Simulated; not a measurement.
# ErC2: what a guessed cell relaxes into

Aim: relax a trial structure of ErC2 and see where it ends.

Program: an electronic-structure code. Level of theory: DFT PBE, scalar-relativistic, plane waves, PAW; 4f electrons in the core of a trivalent norm-conserving potential. These are calculated values, not measurements.

## 1. Starting point

The structure is cubic, space group Fm-3m (No. 225). The conventional cell has a = 6.194 Å, b = 6.194 Å, c = 6.194 Å, α = 90.00°, β = 90.00°, γ = 90.00°. Er (site symmetry m-3m) is surrounded by 8 C at 2.68 Å. C (site symmetry -43m) has 4 Er at 2.68 Å in its first shell of neighbours.

Structure file:

```xyz
3
Lattice="0.0000 3.0972 3.0972 3.0972 0.0000 3.0972 3.0972 3.0972 0.0000" Properties=species:S:1:pos:R:3 pbc="T T T"
Er    3.0972    3.0972    3.0972
C     1.5486    1.5486    1.5486
C     4.6458    4.6458    4.6458
```

The cell is invented: random cell by space group and Wyckoff sites (Fm-3m, No. 225). Its size is a rough estimate.

## 2. The guess as it stands, on a coarse mesh

Contents of input.yaml:

```yaml
crystal:
  lattice:
    - [0.0, 3.09716984, 3.09716984]
    - [3.09716984, 0.0, 3.09716984]
    - [3.09716984, 3.09716984, 0.0]
  atoms:
    - { symbol: Er, position: [0.5, 0.5, 0.5] }
    - { symbol: C, position: [0.25, 0.25, 0.25] }
    - { symbol: C, position: [0.75, 0.75, 0.75] }
basis:
  ecutwfc: 770
kpoints:
  mp_grid: { grid: [6, 6, 6] }
hamiltonian:
  xc: pbe
  pseudopotentials:
    kind: paw
    paw: { Er: "pseudopotentials/pbe/nc/lanthanide_3plus/Er.nc.paw" }
scf:
  occupations: { method: gaussian, width: 0.1 }
  lower_state_search: "off"
output:
  forces: true
  stress: true
  eigenvalues: true
```

On the command line:

```console
$ dft run input.yaml --threads 1 --pin off --max-ram 2560MiB --backend cpu --events-out ev --progress --plain --runs-dir out
```

Log, cut to the lines that bear on the results:

```text
[...]
SCF converged after 7 iterations
Free energy (F): -1724.172343 eV
[...]
E sigma→0 (E₀):  -1724.168722 eV
Entropy (-TS):   -0.007242 eV (-2.414 meV/atom)
Fermi energy:    5.496030 eV
[...]
--- Forces (eV/Å), atoms counted from 1 ---
  atom   1  Er     0.00000000    -0.00000000    -0.00000000
  atom   2  C      0.00000000     0.00000000     0.00000000
  atom   3  C     -0.00000000     0.00000000    -0.00000000
[...]
--- Stress (GPa, compression-positive) ---
      -18.637620       0.000000       0.000000
        0.000000     -18.637620       0.000000
       -0.000000       0.000000     -18.637620
  P = ⅓ Tr σ = -18.6376 GPa (-186.376 kbar)
--- Band table (eV; the first three rows and the last of 16) ---
  k-point 0: bands = ["-44.6310", "-18.3563", "-18.3563", "-18.3563", "-4.6453", "-1.4821", "3.4496", "3.4496", "3.4496", "6.9987", "6.9987", "6.9987", "9.4387", "9.4387"]
[...]
```

Wall time 1.5 s (1 thread of Arm Neoverse V2, shared host); peak memory 0.31 GiB.

The probe gives pressure -18.6 GPa, largest force 0.00 eV/Å, gap on this mesh none (metal). A guess like this is first relaxed loosely on the coarse mesh.

## 3. A loose first relaxation

Edit input.yaml of step 2 so:

```diff
@@ -25 +25,6 @@
   eigenvalues: true
+relax:
+  adjacent_minimum: "off"
+  f_tol: 0.04
+  max_steps: 70
+  cell: { stress_tol: 0.4 }
```

On the command line:

```console
$ dft run input.yaml --threads 1 --pin off --max-ram 2560MiB --backend cpu --events-out ev --progress --plain --runs-dir out
```

Log:

```text
Warning: RAYON_NUM_THREADS=1 ignored (pool sized by the plan → 1); use --threads N
Er: read from a norm-conserving record beside PAW files; such a site has no one-centre terms, and under a hybrid no exact exchange with its core (scaled_semilocal), whatever hamiltonian.pseudopotentials.frozen_core_exchange says
Engine: dft, aarch64-unknown-linux-gnu
Pseudopotentials: kind: paw
Pseudopotential: Er, nc, valence charge 11, recommended cutoff 761.918815 eV (normal), <dir>
Pseudopotential: C, paw, valence charge 4, recommended cutoff 420 eV (normal), C.paw
Functional definition: PBE
  parameter kappa = 0.804
  parameter beta = 0.06672455060314922
  exchange = pbe_x(kappa = kappa, mu = beta*pi^2/3)
  correlation = pbe_c(beta = beta)
Crystal: 3 atoms, lattice volume = 59.419 Å³
Basis set: ecut = 770 eV, 2891 PW (Γ), exchange–correlation on 80×80×80 points (8 copies of the dense FFT grid, shifted against one another)
Bands: 14, of which v1, the nominal top of the filled ones, is band 10 counted from 1 (9 counted from 0)
Symmetry: 48 space group operations
Space group: Fm-3m (ITA 225), of the structure as read, at distance tolerance 3.9e-5 Å
k-points: 16 of 216
Non-local potential: Er, projectors of the file, l = 0: 2, l = 1: 2, l = 2: 2, l = 3: 1
Non-local potential: C, projectors of the file, l = 0: 2, l = 1: 2, l = 2: 1
PAW form: soft (Blöchl's): semilocal exchange-correlation on the pseudo side does not see the compensation charge
PAW one-centre angular grid: C, 110 points (default); XC on 64 Gauss nodes
Initial density: superposition of atomic densities (chi_scale 0.1, normalization cell, long waves kept (reshape's long-wave potential 0.00 eV rms))
Initial wavefunctions: pseudopotential atomic-orbital guess
Functional: x = pbe(κ = 0.804, μ = 0.2195149727645171), c = pbe(β = 0.06672455060314922)
SCF iter   1: F=—  HF=-1724.127447 eV  |F-HF|=—  |Δ(HF+E_count)|=         —  Δρ=1.91e-2  dr2=1.68e-1  ethr=3.10e-3  ⟨swp⟩=4.6  Hψ=1026  notcnv=0
preconditioner: auto → none  [insulator: Δε(μ)=0.315 eV  Ē_g=6.427 eV  σ=0.100 eV  W_gap=0.88  n_scr=14 (ndim 8)  ℏωp=16.0 eV  f_vac=0.000  D(μ)=1.49/eV (n_scr^D=14)  ε∞_Penn≈7.2]
SCF iter   2: F=—  HF=-1724.152173 eV  |F-HF|=—  |Δ(HF+E_count)|=   2.47e-2  Δρ=9.10e-3  dr2=3.83e-2  ethr=8.85e-4  ⟨swp⟩=2.4  Hψ=425  notcnv=0  defer=5
SCF iter   3: F=—  HF=-1724.172689 eV  |F-HF|=—  |Δ(HF+E_count)|=   2.05e-2  Δρ=2.01e-3  dr2=2.71e-3  ethr=2.02e-4  ⟨swp⟩=2.0  Hψ=366  notcnv=0  defer=5
SCF iter   4: F=—  HF=-1724.172309 eV  |F-HF|=—  |Δ(HF+E_count)|=   3.80e-4  Δρ=3.80e-4  dr2=9.00e-5  ethr=1.42e-5  ⟨swp⟩=2.1  Hψ=315  notcnv=0  defer=5
SCF iter   5: F=—  HF=-1724.172340 eV  |F-HF|=—  |Δ(HF+E_count)|=   3.13e-5  Δρ=1.03e-4  dr2=2.53e-6  ethr=4.74e-7  ⟨swp⟩=2.1  Hψ=311  notcnv=0  defer=5
SCF iter   6: F=—  HF=-1724.172343 eV  |F-HF|=—  |Δ(HF+E_count)|=   2.59e-6  Δρ=1.50e-5  dr2=1.17e-7  ethr=1.33e-8  ⟨swp⟩=2.0  Hψ=371  notcnv=0  defer=5
SCF iter   7: F=-1724.172343 eV  HF=-1724.172343 eV  |F-HF|=1.01e-9  |Δ(HF+E_count)|=   5.18e-8  Δρ=2.25e-6  dr2=3.26e-9  ethr=5.26e-10  ⟨swp⟩=6.8  Hψ=984  notcnv=0
SCF 1 converged in 7 iterations: F = -1724.172343 eV  dr2 = 3.26e-9
relax step   1: F+E_penalty+E_count = -1724.17234286 eV  Δ(F+E_penalty+E_count) = +0.000e0 eV  max|allowed force component| = 1.388e-17 eV/Å  Δτ_max = 0.0000 Å  P = -18.638 GPa  Ω = 59.419 Å³  (7 SCF iters, dr2 threshold 1.00e-7 eV, accepted)
Crystal: 3 atoms, lattice volume = 51.146 Å³
Basis set: ecut = 770 eV, 2445 PW (Γ), exchange–correlation on 80×80×80 points (8 copies of the dense FFT grid, shifted against one another)
Initial density: handed on by an earlier stage of this run
Initial wavefunctions: those handed on with the density
iter 1 solved again at ethr=1.17e-4 eV; its pass at ethr=3.10e-3 eV (dr2=2.23e-2 eV) is discarded
SCF iter   1: F=—  HF=-1725.026615 eV  |F-HF|=—  |Δ(HF+E_count)|=         —  Δρ=5.12e-3  dr2=2.24e-2  ethr=1.17e-4  ⟨swp⟩=1.0  Hψ=1746  notcnv=0
preconditioner: auto → Kerker (q_TF=auto, 2.313 Å⁻¹)  [metal: Δε(μ)=0.061 eV  Ē_g=6.990 eV  σ=0.100 eV  W_gap=0.31  n_scr=14 (ndim 8)  ℏωp=17.2 eV  f_vac=0.000  D(μ)=1.08/eV (n_scr^D=8)]
SCF iter   2: F=—  HF=-1725.022942 eV  |F-HF|=—  |Δ(HF+E_count)|=   3.67e-3  Δρ=3.40e-3  dr2=1.14e-2  ethr=1.17e-4  ⟨swp⟩=1.0  Hψ=224  notcnv=0
SCF iter   3: F=—  HF=-1725.020227 eV  |F-HF|=—  |Δ(HF+E_count)|=   2.72e-3  Δρ=8.48e-4  dr2=6.85e-4  ethr=5.98e-5  ⟨swp⟩=2.9  Hψ=358  notcnv=0
SCF iter   4: F=—  HF=-1725.020683 eV  |F-HF|=—  |Δ(HF+E_count)|=   4.56e-4  Δρ=2.18e-4  dr2=2.09e-5  ethr=3.61e-6  ⟨swp⟩=2.6  Hψ=345  notcnv=0
SCF iter   5: F=—  HF=-1725.020730 eV  |F-HF|=—  |Δ(HF+E_count)|=   4.71e-5  Δρ=5.87e-5  dr2=1.60e-6  ethr=1.10e-7  ⟨swp⟩=2.0  Hψ=344  notcnv=0
SCF iter   6: F=-1725.020737 eV  HF=-1725.020737 eV  |F-HF|=3.12e-7  |Δ(HF+E_count)|=   6.90e-6  Δρ=1.29e-5  dr2=5.18e-8  ethr=1.58e-9  ⟨swp⟩=7.5  Hψ=1198  notcnv=0
SCF 2 converged in 6 iterations: F = -1725.020737 eV  dr2 = 5.18e-8
relax step   2: F+E_penalty+E_count = -1725.02073744 eV  Δ(F+E_penalty+E_count) = -8.484e-1 eV  max|allowed force component| = 1.604e-16 eV/Å  Δτ_max = 0.0000 Å  P = -13.262 GPa  Ω = 51.146 Å³  energy of the carried Pulay correction = +1.893e-4 eV  (6 SCF iters, dr2 threshold 3.00e-7 eV, accepted)
Crystal: 3 atoms, lattice volume = 43.678 Å³
Basis set: ecut = 770 eV, 2085 PW (Γ), exchange–correlation on 80×80×80 points (8 copies of the dense FFT grid, shifted against one another)
iter 1 solved again at ethr=1.47e-4 eV; its pass at ethr=3.10e-3 eV (dr2=2.78e-2 eV) is discarded
SCF iter   1: F=—  HF=-1725.404233 eV  |F-HF|=—  |Δ(HF+E_count)|=         —  Δρ=6.64e-3  dr2=2.79e-2  ethr=1.47e-4  ⟨swp⟩=1.0  Hψ=1762  notcnv=0
preconditioner: auto → Kerker (q_TF=auto, 2.375 Å⁻¹)  [metal: Δε(μ)=0.034 eV  Ē_g=7.592 eV  σ=0.100 eV  W_gap=0.19  n_scr=14 (ndim 8)  ℏωp=18.6 eV  f_vac=0.000  D(μ)=1.34/eV (n_scr^D=14)]
SCF iter   2: F=—  HF=-1725.399521 eV  |F-HF|=—  |Δ(HF+E_count)|=   4.71e-3  Δρ=4.25e-3  dr2=1.34e-2  ethr=1.47e-4  ⟨swp⟩=1.0  Hψ=224  notcnv=0
SCF iter   3: F=—  HF=-1725.396218 eV  |F-HF|=—  |Δ(HF+E_count)|=   3.30e-3  Δρ=1.04e-3  dr2=7.54e-4  ethr=7.08e-5  ⟨swp⟩=2.5  Hψ=325  notcnv=0
SCF iter   4: F=—  HF=-1725.396659 eV  |F-HF|=—  |Δ(HF+E_count)|=   4.41e-4  Δρ=2.61e-4  dr2=3.21e-5  ethr=3.97e-6  ⟨swp⟩=2.8  Hψ=351  notcnv=0
SCF iter   5: F=—  HF=-1725.396709 eV  |F-HF|=—  |Δ(HF+E_count)|=   4.99e-5  Δρ=7.44e-5  dr2=2.40e-6  ethr=1.69e-7  ⟨swp⟩=2.1  Hψ=320  notcnv=0
SCF iter   6: F=-1725.396715 eV  HF=-1725.396715 eV  |F-HF|=1.89e-7  |Δ(HF+E_count)|=   6.17e-6  Δρ=1.74e-5  dr2=8.34e-8  ethr=1.58e-9  ⟨swp⟩=7.1  Hψ=1210  notcnv=0
SCF 3 converged in 6 iterations: F = -1725.396715 eV  dr2 = 8.34e-8
relax step   3: F+E_penalty+E_count = -1725.39671519 eV  Δ(F+E_penalty+E_count) = -3.760e-1 eV  max|allowed force component| = 1.712e-16 eV/Å  Δτ_max = 0.0000 Å  P = -1.198 GPa  Ω = 43.678 Å³  energy of the carried Pulay correction = +3.864e-4 eV  (6 SCF iters, dr2 threshold 3.00e-7 eV, accepted)
Crystal: 3 atoms, lattice volume = 43.108 Å³
iter 1 solved again at ethr=1.99e-6 eV; its pass at ethr=3.10e-3 eV (dr2=3.79e-4 eV) is discarded
SCF iter   1: F=—  HF=-1725.398558 eV  |F-HF|=—  |Δ(HF+E_count)|=         —  Δρ=6.29e-4  dr2=2.38e-4  ethr=1.99e-6  ⟨swp⟩=2.1  Hψ=1646  notcnv=0
preconditioner: auto → Kerker (q_TF=auto, 2.380 Å⁻¹)  [metal: Δε(μ)=0.061 eV  Ē_g=14.151 eV  σ=0.100 eV  W_gap=0.33  n_scr=14 (ndim 8)  ℏωp=23.3 eV  f_vac=0.000  D(μ)=1.22/eV (n_scr^D=14)]
SCF iter   2: F=—  HF=-1725.398522 eV  |F-HF|=—  |Δ(HF+E_count)|=   3.56e-5  Δρ=3.88e-4  dr2=1.10e-4  ethr=1.25e-6  ⟨swp⟩=1.0  Hψ=224  notcnv=0
SCF iter   3: F=—  HF=-1725.398503 eV  |F-HF|=—  |Δ(HF+E_count)|=   1.95e-5  Δρ=1.03e-4  dr2=9.06e-6  ethr=5.77e-7  ⟨swp⟩=2.4  Hψ=354  notcnv=0
SCF iter   4: F=—  HF=-1725.398507 eV  |F-HF|=—  |Δ(HF+E_count)|=   4.39e-6  Δρ=3.46e-5  dr2=3.87e-7  ethr=4.77e-8  ⟨swp⟩=2.3  Hψ=314  notcnv=0
iter 5 did not close the SCF: its close was put off for the readings that it lacked (scf_convergence_deferred on its scf_iter line)
SCF iter   5: F=-1725.398508 eV  HF=-1725.398508 eV  |F-HF|=3.13e-8  |Δ(HF+E_count)|=   6.98e-7  Δρ=6.02e-6  dr2=1.62e-8  ethr=2.04e-9  ⟨swp⟩=2.1  Hψ=306  notcnv=0
SCF iter   6: F=-1725.398508 eV  HF=-1725.398508 eV  |F-HF|=7.19e-10  |Δ(HF+E_count)|=   3.94e-8  Δρ=8.40e-7  dr2=2.09e-10  ethr=8.54e-11  ⟨swp⟩=2.2  Hψ=760  notcnv=0
SCF 4 converged in 6 iterations: F = -1725.398508 eV  dr2 = 2.09e-10
relax step   4: F+E_penalty+E_count = -1725.39850795 eV  Δ(F+E_penalty+E_count) = -1.793e-3 eV  max|allowed force component| = 1.773e-16 eV/Å  Δτ_max = 0.0000 Å  P = +0.216 GPa  Ω = 43.108 Å³  energy of the carried Pulay correction = +4.026e-4 eV  (6 SCF iters, dr2 threshold 3.00e-7 eV, accepted)
Basis set: ecut = 770 eV, 2085 PW (Γ), exchange–correlation on 72×72×72 points (8 copies of the dense FFT grid, shifted against one another)
Initial wavefunctions: pseudopotential atomic-orbital guess (no wavefunctions were taken with the density)
iter 1 solved again at ethr=1.79e-7 eV; its pass at ethr=3.10e-3 eV (dr2=3.40e-5 eV) is discarded
SCF iter   1: F=—  HF=-1725.398225 eV  |F-HF|=—  |Δ(HF+E_count)|=         —  Δρ=5.13e-5  dr2=4.74e-8  ethr=1.79e-7  ⟨swp⟩=3.0  Hψ=1763  notcnv=0
preconditioner: auto → Kerker (q_TF=auto, 2.380 Å⁻¹)  [metal: Δε(μ)=0.062 eV  Ē_g=14.150 eV  σ=0.100 eV  W_gap=0.33  n_scr=14 (ndim 8)  ℏωp=23.3 eV  f_vac=0.001  D(μ)=1.21/eV (n_scr^D=8)]
SCF iter   2: F=—  HF=-1725.398231 eV  |F-HF|=—  |Δ(HF+E_count)|=   6.00e-6  Δρ=2.65e-5  dr2=1.27e-8  ethr=2.50e-10  ⟨swp⟩=3.1  Hψ=419  notcnv=0
iter 3 did not close the SCF: its close was put off for the readings that it lacked (scf_convergence_deferred on its scf_iter line)
SCF iter   3: F=-1725.398231 eV  HF=-1725.398231 eV  |F-HF|=5.57e-11  |Δ(HF+E_count)|=   3.93e-7  Δρ=4.33e-7  dr2=3.47e-11  ethr=6.70e-11  ⟨swp⟩=2.5  Hψ=364  notcnv=0
iter 4 did not close the SCF: its close was put off for the readings that it lacked (scf_convergence_deferred on its scf_iter line)
SCF iter   4: F=-1725.398231 eV  HF=-1725.398231 eV  |F-HF|=2.80e-11  |Δ(HF+E_count)|=  4.39e-11  Δρ=2.23e-7  dr2=9.33e-12  ethr=1.00e-12  ⟨swp⟩=1.4  Hψ=230  notcnv=0
iter 5 did not close the SCF: its close was put off for the readings that it lacked (scf_convergence_deferred on its scf_iter line)
SCF iter   5: F=-1725.398231 eV  HF=-1725.398231 eV  |F-HF|=3.18e-12  |Δ(HF+E_count)|=  2.91e-11  Δρ=4.32e-8  dr2=1.11e-12  ethr=1.00e-12  ⟨swp⟩=1.1  Hψ=225  notcnv=0
iter 6 did not close the SCF: its close was put off for the readings that it lacked (scf_convergence_deferred on its scf_iter line)
SCF iter   6: F=-1725.398231 eV  HF=-1725.398231 eV  |F-HF|=2.27e-13  |Δ(HF+E_count)|=  2.50e-12  Δρ=1.52e-8  dr2=1.72e-13  ethr=1.00e-12  ⟨swp⟩=1.0  Hψ=224  notcnv=0
SCF iter   7: F=-1725.398231 eV  HF=-1725.398231 eV  |F-HF|=4.55e-13  |Δ(HF+E_count)|=  4.55e-13  Δρ=4.69e-9  dr2=8.72e-15  ethr=1.00e-12  ⟨swp⟩=1.4  Hψ=518  notcnv=0
SCF 5 converged in 7 iterations: F = -1725.398231 eV  dr2 = 8.72e-15
relax step   5: F+E_penalty+E_count = -1725.39823098 eV  Δ(F+E_penalty+E_count) = +2.770e-4 eV  max|allowed force component| = 1.935e-16 eV/Å  Δτ_max = 0.0000 Å  P = +0.216 GPa  Ω = 43.108 Å³  stress off target by 2.16e-1 GPa  SCF on the basis re-selected at this cell (its energy is not comparable with the rows above)  (7 SCF iters)
basis re-selected at this cell: Δ(F+E_penalty+E_count) = +2.770e-4 eV, ΔP = -0.000 GPa vs the last step (what re-selecting the basis moved, of the pressure what is left beyond the Pulay correction that the steps carried, after the strain that the cell walked since its last selection, with what the two solves' SCF thresholds leave and, on support functions, any second-order correction that the steps lacked; it is no measure of the basis error at this ecutwfc). The dense FFT grid was sized anew with the basis: this SCF ran on 36×36×36 points, the steps before it on 40×40×40, so part of this shift can come from that change (see relax.cell in the input reference). This SCF's stress stands 2.16e-1 GPa from its target on what of the cell is left free (relax.cell.stress_tol is 4.00e-1 GPa) and its largest allowed force component is 1.94e-16 eV/Å (relax.f_tol is 4.00e-2 eV/Å): within both
SCF converged after 7 iterations
Free energy (F): -1725.398231 eV
Harris-Foulkes:  -1725.398231 eV  (|F-HF|=4.55e-13)
Internal energy: -1725.392169 eV  (E = F + TS)
E sigma→0 (E₀):  -1725.395200 eV
Entropy (-TS):   -0.006062 eV (-2.021 meV/atom)
Fermi energy:    9.079241 eV
--- Per-component energies (eV) ---
  E_band       = -112.915711
  E_kinetic    = 466.908351
  E_local      = -712.753719  (includes V_loc(G=0)·N_el)
  E_nonlocal   = 50.633172
  E_hartree    = 207.445932
  E_xc         = -406.794406
  E_vxc        = -322.768525  (∫ρ·V_xc dr)
  E_paw        = -195.748283  (= ΣΔE_a)
  E_vpaw       = -9.826854  (= ΣTr[D̂ρ^β])
  E_aug_tail   = 0.000000  (compensation charges beyond the density's cutoff)
  E_ewald      = -1135.083218
  E_smearing   = -0.006062  (= −TS)
  E_closure    = 0.000000  (closes the sum)
  Σ components = -1725.398231   (vs F -1725.398231, Δ=0.00e0)
--- Forces (eV/Å), atoms counted from 1 ---
  atom   1  Er     0.00000000    -0.00000000     0.00000000
  atom   2  C     -0.00000000    -0.00000000    -0.00000000
  atom   3  C      0.00000000     0.00000000     0.00000000
  max |Σ_I F_I| component: 3.70e-17 eV/Å
--- Stress (GPa, compression-positive) ---
        0.215852      -0.000000      -0.000000
       -0.000000       0.215852      -0.000000
       -0.000000      -0.000000       0.215852
  P = ⅓ Tr σ = 0.2159 GPa (2.159 kbar)
--- Band table (eV; the first three rows and the last of 16) ---
  k-point 0: bands = ["-39.7668", "-13.6806", "-13.6806", "-13.6806", "-2.5249", "2.4497", "5.8149", "5.8149", "5.8149", "10.9279", "10.9279", "10.9279", "13.5237", "13.5237"]
  k-point 1: bands = ["-39.7637", "-13.7808", "-13.6936", "-13.6936", "-2.1114", "1.7361", "6.0647", "6.0647", "6.8726", "10.2282", "10.2282", "10.3757", "14.3058", "14.3058"]
  k-point 2: bands = ["-39.7574", "-13.9712", "-13.7194", "-13.7194", "-1.2318", "0.9147", "6.5691", "6.5691", "8.3051", "9.2595", "9.5317", "9.5317", "14.6874", "14.6874"]
  k-point 15: bands = ["-39.7501", "-14.0025", "-13.8741", "-13.8102", "0.2306", "0.4027", "5.0729", "6.5451", "8.0735", "9.2313", "10.0187", "11.5933", "14.3832", "15.2735"]
--- Relaxed structure (4 steps of the walk, 4 accepted, 1 SCFs on fresh bases) ---
  F+E_penalty+E_count = -1725.39823098 eV   max|allowed force component| = 1.935e-16 eV/Å   (the final SCF, on the basis selected at the relaxed cell)
  cell:  # Å, volume = 43.1080 Å³
    - [9.681207086714059e-34, 2.782974910717926, 2.782974910717926]
    - [2.782974910717926, 6.114446215262272e-34, 2.782974910717926]
    - [2.782974910717926, 2.782974910717926, 6.623983642764267e-34]
  atoms:
    - { symbol: Er, position: [0.5, 0.5, 0.5] }
    - { symbol: C, position: [0.25, 0.25, 0.25] }
    - { symbol: C, position: [0.75, 0.75, 0.75] }
```

It took 8.5 s on 1 thread of Arm Neoverse V2, shared host; peak memory 0.33 GiB.

Step by step:

| step | energy from step 1 (eV/cell) | largest force component (eV/Å) | pressure (GPa) | volume (Å³) |
| --- | --- | --- | --- | --- |
| 1 | 0.0000 | 0.0000 | -18.64 | 59.42 |
| 2 | -0.8484 | 0.0000 | -13.26 | 51.15 |
| 3 | -1.2244 | 0.0000 | -1.20 | 43.68 |
| 4 | -1.2262 | 0.0000 | 0.22 | 43.11 |
| 5 | -1.2259 | 0.0000 | 0.22 | 43.11 |

Step 1 is the start. Step 5 repeats the geometry before it on a plane-wave basis chosen anew for that cell, so its energy need not be comparable with the rows above.

Lengths and angles in the start's conventional setting:

|  | before | after | change |
| --- | --- | --- | --- |
| a (Å) | 6.194 | 5.566 | -10.1 % |
| b (Å) | 6.194 | 5.566 | -10.1 % |
| c (Å) | 6.194 | 5.566 | -10.1 % |
| volume (Å³/atom) | 19.81 | 14.37 | -27.5 % |
| shortest distance (Å) | 2.682 | 2.410 | -10.1 % |
| space group (0.01 Å) | Fm-3m | Fm-3m | same |

Forces and stress were held to the start's 48 operations: a distortion of lower symmetry was not tested.

[end of part 1 of 2]
